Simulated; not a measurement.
# CaHI: a closer look at a trial structure, part 3 of 4

Aim: for this structure of CaHI, see whether it has a gap, which orbitals make up the states near it and how charge is shared, tighten the relaxation and test it by its phonons.

DFT PBE, scalar-relativistic, plane waves, PAW.

## Step 4: Changed: ecutwfc 450 eV

Edit input.yaml of step 3 so:

```diff
@@ -13,3 +13,3 @@
 basis:
-  ecutwfc: 420
+  ecutwfc: "450 eV"
 kpoints:
@@ -22,4 +22,4 @@
   forces: true
+  eigenvalues: true
   stress: true
-  eigenvalues: true
 relax:
```

Run with:

```sh
> dft run input.yaml --threads 1 --pin off --max-ram 2560MiB --backend cpu --events-out ev --progress --plain --runs-dir out
```

The program printed:

```text
Warning: RAYON_NUM_THREADS=1 ignored (pool sized by the plan → 1); use --threads N
Engine: dft, aarch64-unknown-linux-gnu
Pseudopotentials: kind: paw
Pseudopotential: Ca, paw, valence charge 10, recommended cutoff 420 eV (normal), Ca.paw
Pseudopotential: H, paw, valence charge 1, recommended cutoff 420 eV (normal), H.paw
Pseudopotential: I, paw, valence charge 17, recommended cutoff 420 eV (normal), I.paw
Functional definition: PBE
  parameter kappa = 0.804
  parameter beta = 0.06672455060314922
  exchange = pbe_x(kappa = kappa, mu = beta*pi^2/3)
  correlation = pbe_c(beta = beta)
Crystal: 6 atoms, lattice volume = 159.312 Å³
Basis set: ecut = 450 eV, 3427 PW (Γ), exchange–correlation on 60×60×144 points (8 copies of the dense FFT grid, shifted against one another)
Bands: 34, of which v1, the nominal top of the filled ones, is band 28 counted from 1 (27 counted from 0)
Symmetry: 16 space group operations
Space group: P4/nmm (ITA 129), of the structure as read, at distance tolerance 5.4e-5 Å
k-points: 30 of 144
Non-local potential: Ca, projectors of the file, l = 0: 3, l = 1: 2, l = 2: 2
Non-local potential: H, projectors of the file, l = 0: 2, l = 1: 1
Non-local potential: I, projectors of the file, l = 0: 2, l = 1: 2, l = 2: 2, l = 3: 2
PAW form: soft (Blöchl's): semilocal exchange-correlation on the pseudo side does not see the compensation charge
PAW one-centre angular grid: Ca, 110 points (default); XC on 64 Gauss nodes
PAW one-centre angular grid: H, 110 points (default); XC on 64 Gauss nodes
PAW one-centre angular grid: I, 590 points (default); XC on 64 Gauss nodes
Initial density: superposition of atomic densities (neutral atoms: chi_scale 0, normalization atom), corrected by the library's trained network
Initial wavefunctions: pseudopotential atomic-orbital guess
Functional: x = pbe(κ = 0.804, μ = 0.2195149727645171), c = pbe(β = 0.06672455060314922)
SCF iter   1: F=—  HF=-18698.026675 eV  |F-HF|=—  |Δ(HF+E_count)|=         —  Δρ=1.17e-3  dr2=3.50e-3  ethr=1.77e-3  ⟨swp⟩=6.5  Hψ=4138  notcnv=0  defer=106
preconditioner: auto → Resta (q_TF=auto, 2.292 Å⁻¹)  ε∞=3.5  [insulator: Δε(μ)=3.730 eV  Ē_g=8.250 eV  n_scr=30 (ndim 8)  ℏωp=13.2 eV  f_vac=0.154  ε∞_Penn≈3.5]
SCF iter   2: F=—  HF=-18698.027234 eV  |F-HF|=—  |Δ(HF+E_count)|=   5.59e-4  Δρ=6.87e-4  dr2=1.05e-3  ethr=6.25e-6  ⟨swp⟩=4.3  Hψ=2082  notcnv=0  defer=120
SCF iter   3: F=—  HF=-18698.027593 eV  |F-HF|=—  |Δ(HF+E_count)|=   3.59e-4  Δρ=2.18e-4  dr2=2.32e-4  ethr=1.88e-6  ⟨swp⟩=2.9  Hψ=1424  notcnv=0  defer=120
SCF iter   4: F=—  HF=-18698.027581 eV  |F-HF|=—  |Δ(HF+E_count)|=   1.15e-5  Δρ=8.14e-5  dr2=2.74e-5  ethr=4.15e-7  ⟨swp⟩=2.0  Hψ=1200  notcnv=0  defer=119
SCF iter   5: F=—  HF=-18698.027603 eV  |F-HF|=—  |Δ(HF+E_count)|=   2.14e-5  Δρ=1.62e-5  dr2=4.69e-7  ethr=4.90e-8  ⟨swp⟩=2.0  Hψ=1245  notcnv=0  defer=113
SCF iter   6: F=-18698.027603 eV  HF=-18698.027603 eV  |F-HF|=5.01e-8  |Δ(HF+E_count)|=   4.67e-7  Δρ=4.82e-6  dr2=6.27e-8  ethr=1.79e-10  ⟨swp⟩=18.1  Hψ=7545  notcnv=0
SCF 1 converged in 6 iterations: F = -18698.027603 eV  dr2 = 6.27e-8
relax step   1: F+E_penalty+E_count = -18698.02760334 eV  Δ(F+E_penalty+E_count) = +0.000e0 eV  max|allowed force component| = 3.128e-3 eV/Å  Δτ_max = 0.0000 Å  P = +0.002 GPa  Ω = 159.312 Å³  (6 SCF iters, dr2 threshold 1.00e-7 eV, accepted)
Crystal: 6 atoms, lattice volume = 159.355 Å³
Initial density: handed on by an earlier stage of this run
Initial wavefunctions: those handed on with the density
iter 1 solved again at ethr=5.94e-8 eV; its pass at ethr=3.10e-3 eV (dr2=3.33e-5 eV) is discarded
SCF iter   1: F=—  HF=-18698.027594 eV  |F-HF|=—  |Δ(HF+E_count)|=         —  Δρ=1.34e-4  dr2=3.89e-5  ethr=5.94e-8  ⟨swp⟩=3.9  Hψ=4272  notcnv=0  defer=119
preconditioner: auto → Resta (q_TF=auto, 2.292 Å⁻¹)  ε∞=3.6  [insulator: Δε(μ)=3.748 eV  Ē_g=8.180 eV  n_scr=30 (ndim 8)  ℏωp=13.2 eV  f_vac=0.152  ε∞_Penn≈3.6]
SCF iter   2: F=—  HF=-18698.027601 eV  |F-HF|=—  |Δ(HF+E_count)|=   7.07e-6  Δρ=5.77e-5  dr2=6.11e-6  ethr=5.94e-8  ⟨swp⟩=2.0  Hψ=1437  notcnv=0  defer=116
SCF iter   3: F=—  HF=-18698.027599 eV  |F-HF|=—  |Δ(HF+E_count)|=   2.76e-6  Δρ=1.58e-5  dr2=4.30e-7  ethr=1.09e-8  ⟨swp⟩=2.0  Hψ=1435  notcnv=0  defer=68
SCF iter   4: F=—  HF=-18698.027599 eV  |F-HF|=—  |Δ(HF+E_count)|=   1.23e-7  Δρ=2.91e-6  dr2=2.51e-8  ethr=7.68e-10  ⟨swp⟩=2.0  Hψ=1255  notcnv=0  defer=62
SCF iter   5: F=—  HF=-18698.027599 eV  |F-HF|=—  |Δ(HF+E_count)|=   1.81e-8  Δρ=1.26e-6  dr2=4.97e-9  ethr=4.48e-11  ⟨swp⟩=2.6  Hψ=1637  notcnv=0  defer=62
SCF iter   6: F=-18698.027599 eV  HF=-18698.027599 eV  |F-HF|=3.60e-10  |Δ(HF+E_count)|=   4.65e-9  Δρ=3.37e-7  dr2=1.74e-10  ethr=1.09e-12  ⟨swp⟩=9.7  Hψ=6196  notcnv=0
SCF 2 converged in 6 iterations: F = -18698.027599 eV  dr2 = 1.74e-10
relax step   2: F+E_penalty+E_count = -18698.02759882 eV  Δ(F+E_penalty+E_count) = +4.520e-6 eV  max|allowed force component| = 4.331e-3 eV/Å  Δτ_max = 0.0019 Å  P = +0.006 GPa  Ω = 159.355 Å³  energy of the carried Pulay correction = -5.751e-6 eV  (6 SCF iters, dr2 threshold 6.12e-10 eV, accepted)
Crystal: 6 atoms, lattice volume = 159.394 Å³
iter 1 solved again at ethr=3.77e-8 eV; its pass at ethr=3.10e-3 eV (dr2=2.11e-5 eV) is discarded
SCF iter   1: F=—  HF=-18698.027586 eV  |F-HF|=—  |Δ(HF+E_count)|=         —  Δρ=5.58e-5  dr2=2.39e-5  ethr=3.77e-8  ⟨swp⟩=2.2  Hψ=3480  notcnv=0  defer=58
preconditioner: auto → Resta (q_TF=auto, 2.292 Å⁻¹)  ε∞=3.6  [insulator: Δε(μ)=3.749 eV  Ē_g=8.181 eV  n_scr=30 (ndim 8)  ℏωp=13.2 eV  f_vac=0.153  ε∞_Penn≈3.6]
SCF iter   2: F=—  HF=-18698.027600 eV  |F-HF|=—  |Δ(HF+E_count)|=   1.41e-5  Δρ=1.79e-5  dr2=1.42e-6  ethr=3.77e-8  ⟨swp⟩=2.1  Hψ=1213  notcnv=0  defer=55
SCF iter   3: F=—  HF=-18698.027598 eV  |F-HF|=—  |Δ(HF+E_count)|=   1.65e-6  Δρ=7.66e-6  dr2=9.65e-8  ethr=2.54e-9  ⟨swp⟩=2.0  Hψ=1195  notcnv=0  defer=55
SCF iter   4: F=—  HF=-18698.027598 eV  |F-HF|=—  |Δ(HF+E_count)|=   1.05e-8  Δρ=1.49e-6  dr2=4.95e-9  ethr=1.72e-10  ⟨swp⟩=2.1  Hψ=1269  notcnv=0  defer=55
SCF iter   5: F=-18698.027598 eV  HF=-18698.027598 eV  |F-HF|=3.75e-10  |Δ(HF+E_count)|=   2.39e-9  Δρ=3.63e-7  dr2=2.90e-10  ethr=2.09e-12  ⟨swp⟩=10.5  Hψ=5671  notcnv=0
SCF 3 converged in 5 iterations: F = -18698.027598 eV  dr2 = 2.90e-10
relax step   3: F+E_penalty+E_count = -18698.02759817 eV  Δ(F+E_penalty+E_count) = +6.543e-7 eV  max|allowed force component| = 7.177e-4 eV/Å  Δτ_max = 0.0006 Å  P = +0.003 GPa  Ω = 159.394 Å³  energy of the carried Pulay correction = -1.100e-5 eV  (5 SCF iters, dr2 threshold 1.17e-9 eV, accepted)
Crystal: 6 atoms, lattice volume = 159.464 Å³
iter 1 solved again at ethr=8.57e-8 eV; its pass at ethr=3.10e-3 eV (dr2=4.80e-5 eV) is discarded
SCF iter   1: F=—  HF=-18698.027586 eV  |F-HF|=—  |Δ(HF+E_count)|=         —  Δρ=8.52e-5  dr2=5.43e-5  ethr=8.57e-8  ⟨swp⟩=2.4  Hψ=3790  notcnv=0  defer=96
preconditioner: auto → Resta (q_TF=auto, 2.292 Å⁻¹)  ε∞=3.6  [insulator: Δε(μ)=3.751 eV  Ē_g=8.182 eV  n_scr=30 (ndim 8)  ℏωp=13.2 eV  f_vac=0.153  ε∞_Penn≈3.6]
SCF iter   2: F=—  HF=-18698.027593 eV  |F-HF|=—  |Δ(HF+E_count)|=   6.80e-6  Δρ=3.19e-5  dr2=2.93e-6  ethr=8.57e-8  ⟨swp⟩=2.0  Hψ=1185  notcnv=0  defer=65
SCF iter   3: F=—  HF=-18698.027591 eV  |F-HF|=—  |Δ(HF+E_count)|=   1.56e-6  Δρ=1.37e-5  dr2=2.80e-7  ethr=5.24e-9  ⟨swp⟩=2.0  Hψ=1203  notcnv=0  defer=64
SCF iter   4: F=—  HF=-18698.027591 eV  |F-HF|=—  |Δ(HF+E_count)|=   1.83e-8  Δρ=3.69e-6  dr2=3.12e-8  ethr=4.99e-10  ⟨swp⟩=2.0  Hψ=1284  notcnv=0  defer=64
SCF iter   5: F=—  HF=-18698.027591 eV  |F-HF|=—  |Δ(HF+E_count)|=   1.03e-8  Δρ=9.54e-7  dr2=1.57e-9  ethr=5.57e-11  ⟨swp⟩=2.4  Hψ=1602  notcnv=0  defer=64
SCF iter   6: F=—  HF=-18698.027591 eV  |F-HF|=—  |Δ(HF+E_count)|=   2.72e-9  Δρ=2.64e-7  dr2=1.39e-10  ethr=2.80e-12  ⟨swp⟩=2.0  Hψ=1267  notcnv=0  defer=64
SCF iter   7: F=—  HF=-18698.027591 eV  |F-HF|=—  |Δ(HF+E_count)|=  1.93e-10  Δρ=4.96e-8  dr2=5.22e-12  ethr=1.00e-12  ⟨swp⟩=2.1  Hψ=1215  notcnv=0  defer=64
SCF iter   8: F=-18698.027591 eV  HF=-18698.027591 eV  |F-HF|=3.64e-12  |Δ(HF+E_count)|=  7.28e-12  Δρ=2.50e-8  dr2=6.29e-13  ethr=1.00e-12  ⟨swp⟩=10.8  Hψ=5853  notcnv=0
SCF 4 converged in 8 iterations: F = -18698.027591 eV  dr2 = 6.29e-13
relax step   4: F+E_penalty+E_count = -18698.02759131 eV  Δ(F+E_penalty+E_count) = +6.857e-6 eV  max|allowed force component| = 5.099e-4 eV/Å  Δτ_max = 0.0012 Å  P = +0.002 GPa  Ω = 159.464 Å³  energy of the carried Pulay correction = -2.037e-5 eV  (8 SCF iters, accepted)
Crystal: 6 atoms, lattice volume = 159.650 Å³
iter 1 solved again at ethr=5.82e-7 eV; its pass at ethr=3.10e-3 eV (dr2=3.26e-4 eV) is discarded
SCF iter   1: F=—  HF=-18698.027637 eV  |F-HF|=—  |Δ(HF+E_count)|=         —  Δρ=2.27e-4  dr2=3.66e-4  ethr=5.82e-7  ⟨swp⟩=2.9  Hψ=4568  notcnv=0  defer=120
preconditioner: auto → Resta (q_TF=auto, 2.291 Å⁻¹)  ε∞=3.6  [insulator: Δε(μ)=3.759 eV  Ē_g=8.185 eV  n_scr=30 (ndim 8)  ℏωp=13.1 eV  f_vac=0.154  ε∞_Penn≈3.6]
SCF iter   2: F=—  HF=-18698.027556 eV  |F-HF|=—  |Δ(HF+E_count)|=   8.02e-5  Δρ=8.67e-5  dr2=2.19e-5  ethr=5.82e-7  ⟨swp⟩=2.0  Hψ=1179  notcnv=0  defer=119
SCF iter   3: F=—  HF=-18698.027572 eV  |F-HF|=—  |Δ(HF+E_count)|=   1.55e-5  Δρ=3.96e-5  dr2=1.99e-6  ethr=3.90e-8  ⟨swp⟩=2.0  Hψ=1202  notcnv=0  defer=98
SCF iter   4: F=—  HF=-18698.027571 eV  |F-HF|=—  |Δ(HF+E_count)|=   9.36e-7  Δρ=5.92e-6  dr2=1.22e-7  ethr=3.56e-9  ⟨swp⟩=2.0  Hψ=1246  notcnv=0  defer=73
SCF iter   5: F=—  HF=-18698.027571 eV  |F-HF|=—  |Δ(HF+E_count)|=   8.08e-8  Δρ=2.01e-6  dr2=8.34e-9  ethr=2.17e-10  ⟨swp⟩=2.0  Hψ=1355  notcnv=0  defer=73
SCF iter   6: F=—  HF=-18698.027571 eV  |F-HF|=—  |Δ(HF+E_count)|=   1.43e-8  Δρ=6.00e-7  dr2=6.28e-10  ethr=1.49e-11  ⟨swp⟩=2.0  Hψ=1447  notcnv=0  defer=73
SCF iter   7: F=—  HF=-18698.027571 eV  |F-HF|=—  |Δ(HF+E_count)|=   1.17e-9  Δρ=1.84e-7  dr2=3.73e-11  ethr=1.12e-12  ⟨swp⟩=2.4  Hψ=1605  notcnv=0  defer=73
SCF iter   8: F=-18698.027571 eV  HF=-18698.027571 eV  |F-HF|=7.28e-12  |Δ(HF+E_count)|=  8.37e-11  Δρ=3.07e-8  dr2=1.89e-12  ethr=1.00e-12  ⟨swp⟩=11.3  Hψ=6828  notcnv=0
SCF 5 converged in 8 iterations: F = -18698.027571 eV  dr2 = 1.89e-12
relax step   5: F+E_penalty+E_count = -18698.02757114 eV  Δ(F+E_penalty+E_count) = +2.017e-5 eV  max|allowed force component| = 1.734e-3 eV/Å  Δτ_max = 0.0032 Å  P = -0.001 GPa  Ω = 159.650 Å³  energy of the carried Pulay correction = -4.529e-5 eV  (8 SCF iters, accepted)
Crystal: 6 atoms, lattice volume = 159.820 Å³
iter 1 solved again at ethr=4.72e-7 eV; its pass at ethr=3.10e-3 eV (dr2=2.65e-4 eV) is discarded
SCF iter   1: F=—  HF=-18698.027603 eV  |F-HF|=—  |Δ(HF+E_count)|=         —  Δρ=2.10e-4  dr2=2.98e-4  ethr=4.72e-7  ⟨swp⟩=2.9  Hψ=4072  notcnv=0  defer=120
preconditioner: auto → Resta (q_TF=auto, 2.291 Å⁻¹)  ε∞=3.6  [insulator: Δε(μ)=3.763 eV  Ē_g=8.185 eV  n_scr=30 (ndim 8)  ℏωp=13.1 eV  f_vac=0.157  ε∞_Penn≈3.6]
SCF iter   2: F=—  HF=-18698.027540 eV  |F-HF|=—  |Δ(HF+E_count)|=   6.34e-5  Δρ=8.46e-5  dr2=1.68e-5  ethr=4.72e-7  ⟨swp⟩=2.0  Hψ=1189  notcnv=0  defer=108
SCF iter   3: F=—  HF=-18698.027553 eV  |F-HF|=—  |Δ(HF+E_count)|=   1.29e-5  Δρ=3.46e-5  dr2=1.98e-6  ethr=3.01e-8  ⟨swp⟩=2.0  Hψ=1216  notcnv=0  defer=104
SCF iter   4: F=—  HF=-18698.027551 eV  |F-HF|=—  |Δ(HF+E_count)|=   1.55e-6  Δρ=1.11e-5  dr2=2.54e-7  ethr=3.54e-9  ⟨swp⟩=2.0  Hψ=1428  notcnv=0  defer=104
SCF iter   5: F=—  HF=-18698.027551 eV  |F-HF|=—  |Δ(HF+E_count)|=   7.22e-8  Δρ=2.35e-6  dr2=1.25e-8  ethr=4.53e-10  ⟨swp⟩=2.1  Hψ=1343  notcnv=0  defer=104
SCF iter   6: F=—  HF=-18698.027551 eV  |F-HF|=—  |Δ(HF+E_count)|=   2.42e-8  Δρ=1.14e-6  dr2=2.02e-9  ethr=2.22e-11  ⟨swp⟩=2.1  Hψ=1700  notcnv=0  defer=104
SCF iter   7: F=-18698.027551 eV  HF=-18698.027551 eV  |F-HF|=5.82e-11  |Δ(HF+E_count)|=   1.07e-9  Δρ=2.82e-7  dr2=1.03e-10  ethr=1.00e-12  ⟨swp⟩=9.5  Hψ=6232  notcnv=0
SCF 6 converged in 7 iterations: F = -18698.027551 eV  dr2 = 1.03e-10
relax step   6: F+E_penalty+E_count = -18698.02755143 eV  Δ(F+E_penalty+E_count) = +1.971e-5 eV  max|allowed force component| = 1.445e-3 eV/Å  Δτ_max = 0.0029 Å  P = -0.001 GPa  Ω = 159.820 Å³  energy of the carried Pulay correction = -6.805e-5 eV  (7 SCF iters, dr2 threshold 1.88e-10 eV, accepted)
Crystal: 6 atoms, lattice volume = 159.889 Å³
iter 1 solved again at ethr=7.37e-8 eV; its pass at ethr=3.10e-3 eV (dr2=4.13e-5 eV) is discarded
SCF iter   1: F=—  HF=-18698.027537 eV  |F-HF|=—  |Δ(HF+E_count)|=         —  Δρ=8.63e-5  dr2=4.63e-5  ethr=7.37e-8  ⟨swp⟩=2.0  Hψ=4014  notcnv=0  defer=120
preconditioner: auto → Resta (q_TF=auto, 2.291 Å⁻¹)  ε∞=3.6  [insulator: Δε(μ)=3.762 eV  Ē_g=8.181 eV  n_scr=30 (ndim 8)  ℏωp=13.1 eV  f_vac=0.157  ε∞_Penn≈3.6]
SCF iter   2: F=—  HF=-18698.027545 eV  |F-HF|=—  |Δ(HF+E_count)|=   7.90e-6  Δρ=3.59e-5  dr2=2.84e-6  ethr=7.37e-8  ⟨swp⟩=2.1  Hψ=1242  notcnv=0  defer=85
SCF iter   3: F=—  HF=-18698.027543 eV  |F-HF|=—  |Δ(HF+E_count)|=   1.85e-6  Δρ=1.47e-5  dr2=3.53e-7  ethr=5.07e-9  ⟨swp⟩=2.0  Hψ=1200  notcnv=0  defer=79
SCF iter   4: F=—  HF=-18698.027543 eV  |F-HF|=—  |Δ(HF+E_count)|=   4.17e-8  Δρ=4.50e-6  dr2=4.14e-8  ethr=6.30e-10  ⟨swp⟩=2.1  Hψ=1453  notcnv=0  defer=80
SCF iter   5: F=—  HF=-18698.027543 eV  |F-HF|=—  |Δ(HF+E_count)|=   1.43e-8  Δρ=1.01e-6  dr2=2.41e-9  ethr=7.40e-11  ⟨swp⟩=2.1  Hψ=1347  notcnv=0  defer=80
SCF iter   6: F=—  HF=-18698.027543 eV  |F-HF|=—  |Δ(HF+E_count)|=   4.56e-9  Δρ=5.14e-7  dr2=3.81e-10  ethr=4.31e-12  ⟨swp⟩=2.0  Hψ=1725  notcnv=0  defer=80
SCF iter   7: F=-18698.027543 eV  HF=-18698.027543 eV  |F-HF|=3.64e-12  |Δ(HF+E_count)|=  1.75e-10  Δρ=1.31e-7  dr2=2.17e-11  ethr=1.00e-12  ⟨swp⟩=10.5  Hψ=5536  notcnv=0
SCF 7 converged in 7 iterations: F = -18698.027543 eV  dr2 = 2.17e-11
relax step   7: F+E_penalty+E_count = -18698.02754318 eV  Δ(F+E_penalty+E_count) = +8.257e-6 eV  max|allowed force component| = 4.656e-4 eV/Å  Δτ_max = 0.0011 Å  P = -0.001 GPa  Ω = 159.889 Å³  energy of the carried Pulay correction = -7.722e-5 eV  (7 SCF iters, dr2 threshold 1.31e-10 eV, accepted)
Initial wavefunctions: pseudopotential atomic-orbital guess (no wavefunctions were taken with the density)
iter 1 solved again at ethr=3.44e-7 eV; its pass at ethr=3.10e-3 eV (dr2=1.92e-4 eV) is discarded
SCF iter   1: F=—  HF=-18698.027283 eV  |F-HF|=—  |Δ(HF+E_count)|=         —  Δρ=6.30e-5  dr2=1.31e-7  ethr=3.44e-7  ⟨swp⟩=3.8  Hψ=6682  notcnv=0  defer=120
eigensolver tolerance schedule: the retry pair's looser diagonalisation over-reported the residual by 1466.92 of it (diagonalisation noise at 0.19 of the residual, at the tolerance the schedule requests for it); recorded, not acted on — ethr = c·dr2/N_el stays at c = 1.0e-1
preconditioner: auto → Resta (q_TF=auto, 2.291 Å⁻¹)  ε∞=3.5  [insulator: Δε(μ)=3.760 eV  Ē_g=8.267 eV  n_scr=30 (ndim 8)  ℏωp=13.1 eV  f_vac=0.157  ε∞_Penn≈3.5]
SCF iter   2: F=—  HF=-18698.027541 eV  |F-HF|=—  |Δ(HF+E_count)|=   2.58e-4  Δρ=3.18e-5  dr2=3.27e-8  ethr=2.34e-10  ⟨swp⟩=3.4  Hψ=2277  notcnv=0  defer=119
SCF iter   3: F=—  HF=-18698.027631 eV  |F-HF|=—  |Δ(HF+E_count)|=   8.96e-5  Δρ=1.65e-6  dr2=1.36e-9  ethr=5.84e-11  ⟨swp⟩=2.7  Hψ=1522  notcnv=0  defer=119
SCF iter   4: F=—  HF=-18698.027631 eV  |F-HF|=—  |Δ(HF+E_count)|=   2.08e-7  Δρ=2.84e-7  dr2=9.22e-11  ethr=2.42e-12  ⟨swp⟩=2.4  Hψ=1775  notcnv=0  defer=119
SCF iter   5: F=—  HF=-18698.027631 eV  |F-HF|=—  |Δ(HF+E_count)|=   4.15e-9  Δρ=7.03e-8  dr2=1.51e-11  ethr=1.00e-12  ⟨swp⟩=2.0  Hψ=1215  notcnv=0  defer=119
SCF iter   6: F=-18698.027631 eV  HF=-18698.027631 eV  |F-HF|=1.46e-11  |Δ(HF+E_count)|=  1.46e-10  Δρ=2.48e-8  dr2=1.64e-12  ethr=1.00e-12  ⟨swp⟩=17.9  Hψ=7802  notcnv=0
SCF 8 converged in 6 iterations: F = -18698.027631 eV  dr2 = 1.64e-12
relax step   8: F+E_penalty+E_count = -18698.02763123 eV  Δ(F+E_penalty+E_count) = -8.805e-5 eV  max|allowed force component| = 4.713e-4 eV/Å  Δτ_max = 0.0000 Å  P = -0.000 GPa  Ω = 159.889 Å³  stress off target by 1.62e-3 GPa  SCF on the basis re-selected at this cell (its energy is not comparable with the rows above)  (6 SCF iters)
basis re-selected at this cell: Δ(F+E_penalty+E_count) = -8.805e-5 eV, ΔP = +0.000 GPa vs the last step (what re-selecting the basis moved, of the pressure what is left beyond the Pulay correction that the steps carried, after the strain that the cell walked since its last selection, with what the two solves' SCF thresholds leave and, on support functions, any second-order correction that the steps lacked; it is no measure of the basis error at this ecutwfc). This SCF's stress stands 1.62e-3 GPa from its target on what of the cell is left free (relax.cell.stress_tol is 1.00e-2 GPa) and its largest allowed force component is 4.71e-4 eV/Å (relax.f_tol is 1.00e-3 eV/Å): within both
SCF converged after 6 iterations
Free energy (F): -18698.027631 eV
Harris-Foulkes:  -18698.027631 eV  (|F-HF|=1.46e-11)
Internal energy: -18698.027631 eV  (E = F + TS)
E sigma→0 (E₀):  -18698.027631 eV
Fermi energy:    3.890552 eV
--- Per-component energies (eV) ---
  E_band       = -1113.222440
  E_kinetic    = 960.747717
  E_local      = -6204.819147  (includes V_loc(G=0)·N_el)
  E_nonlocal   = -51.310369
  E_hartree    = 2885.879559
  E_xc         = -549.873011
  E_vxc        = -624.496156  (∫ρ·V_xc dr)
  E_paw        = -11351.075335  (= ΣΔE_a)
  E_vpaw       = -965.101938  (= ΣTr[D̂ρ^β])
  E_aug_tail   = -0.001698  (compensation charges beyond the density's cutoff)
  E_ewald      = -4387.575348
  E_smearing   = -0.000000  (= −TS)
  E_closure    = 0.000000  (closes the sum)
  Σ components = -18698.027631   (vs F -18698.027631, Δ=0.00e0)
--- Forces (eV/Å), atoms counted from 1 ---
  atom   1  Ca     0.00000000     0.00000000    -0.00047131
  atom   2  Ca     0.00000000     0.00000000     0.00047131
  atom   3  H     -0.00000000     0.00000000    -0.00000000
  atom   4  H      0.00000000     0.00000000     0.00000000
  atom   5  I      0.00000000     0.00000000    -0.00032786
  atom   6  I      0.00000000     0.00000000     0.00032786
  max |Σ_I F_I| component: 0.00e0 eV/Å
--- Stress (GPa, compression-positive) ---
       -0.001069       0.000000       0.000000
        0.000000      -0.001069       0.000000
        0.000000       0.000000       0.001623
  P = ⅓ Tr σ = -0.0002 GPa (-0.002 kbar)
--- Band table (eV; the first three rows and the last of 30) ---
  k-point 0: bands = ["-39.3976", "-39.3976", "-39.3952", "-39.3952", "-39.3892", "-39.3892", "-39.3892", "-39.3892", "-39.3863", "-39.3863", "-35.4193", "-35.4017", "-16.5168", "-16.4219", "-16.4006", "-16.4006", "-16.3495", "-16.3495", "-7.3998", "-7.3265", "0.1692", "2.4883", "3.2017", "3.3743", "3.7153", "3.7153", "3.7449", "3.7449", "7.7489", "8.3165", "8.7571", "8.7571", "9.0018", "9.1735"]
  k-point 1: bands = ["-39.3976", "-39.3976", "-39.3952", "-39.3952", "-39.3892", "-39.3892", "-39.3892", "-39.3892", "-39.3863", "-39.3863", "-35.4193", "-35.4017", "-16.5168", "-16.4219", "-16.4006", "-16.4006", "-16.3495", "-16.3495", "-7.3894", "-7.3373", "0.2018", "2.2536", "3.2017", "3.6601", "3.7023", "3.7023", "3.7583", "3.7583", "7.7434", "8.2299", "8.7571", "8.7571", "8.7897", "9.0555"]
  k-point 2: bands = ["-39.3976", "-39.3976", "-39.3952", "-39.3952", "-39.3892", "-39.3892", "-39.3892", "-39.3892", "-39.3863", "-39.3863", "-35.4193", "-35.4017", "-16.5168", "-16.4219", "-16.4006", "-16.4006", "-16.3495", "-16.3495", "-7.3670", "-7.3601", "0.2370", "2.0802", "3.2017", "3.6937", "3.6937", "3.7672", "3.7672", "3.8897", "7.7379", "8.0561", "8.7178", "8.7571", "8.7571", "8.9770"]
  k-point 29: bands = ["-39.3983", "-39.3983", "-39.3932", "-39.3932", "-39.3895", "-39.3895", "-39.3895", "-39.3895", "-39.3856", "-39.3856", "-35.4032", "-35.4032", "-16.4833", "-16.4833", "-16.4475", "-16.4475", "-16.3922", "-16.3922", "-6.7958", "-6.7958", "1.7759", "1.7759", "1.8130", "1.8130", "2.6438", "2.6438", "2.9473", "2.9473", "7.8900", "7.8900", "8.9706", "8.9706", "10.0131", "10.0131"]
--- Relaxed structure (7 steps of the walk, 7 accepted, 1 SCFs on fresh bases) ---
  F+E_penalty+E_count = -18698.02763123 eV   max|allowed force component| = 4.713e-4 eV/Å   (the final SCF, on the basis selected at the relaxed cell)
  cell:  # Å, volume = 159.8891 Å³
    - [4.0224145398069835, -6.698210185587291e-36, 0.0]
    - [-6.698210185587291e-36, 4.0224145398069835, 0.0]
    - [0.0, 0.0, 9.882009115272819]
  atoms:
    - { symbol: Ca, position: [-1.9483628186773994e-37, 0.5, 0.12300458264783057] }
    - { symbol: Ca, position: [0.5, -1.169017691206432e-38, 0.8769954173521696] }
    - { symbol: H, position: [0.5, 0.5, -3.669953648458564e-21] }
    - { symbol: H, position: [1.3248867167006314e-37, 8.183123838445077e-38, -3.669953648458251e-21] }
    - { symbol: I, position: [-5.45541589229671e-38, 0.5, 0.714743230598927] }
    - { symbol: I, position: [0.5, -3.5070530736193126e-38, 0.28525676940107325] }
```

Run time: 100 s. Hardware: 1 thread of Arm Neoverse V1, shared host; peak memory 0.47 GiB.

```
    run     ending  energy change  pressure (GPa)  gap (eV)  force (eV/Å)  cycles   time
 step 3  converged              0             0.0      3.76          0.00      54   91 s
variant  converged  -0.5 meV/atom             0.0      3.76          0.00      53  100 s
```

Changing the cutoff leaves the energy as it was (-0.5 meV/atom).

[end of part 3 of 4]
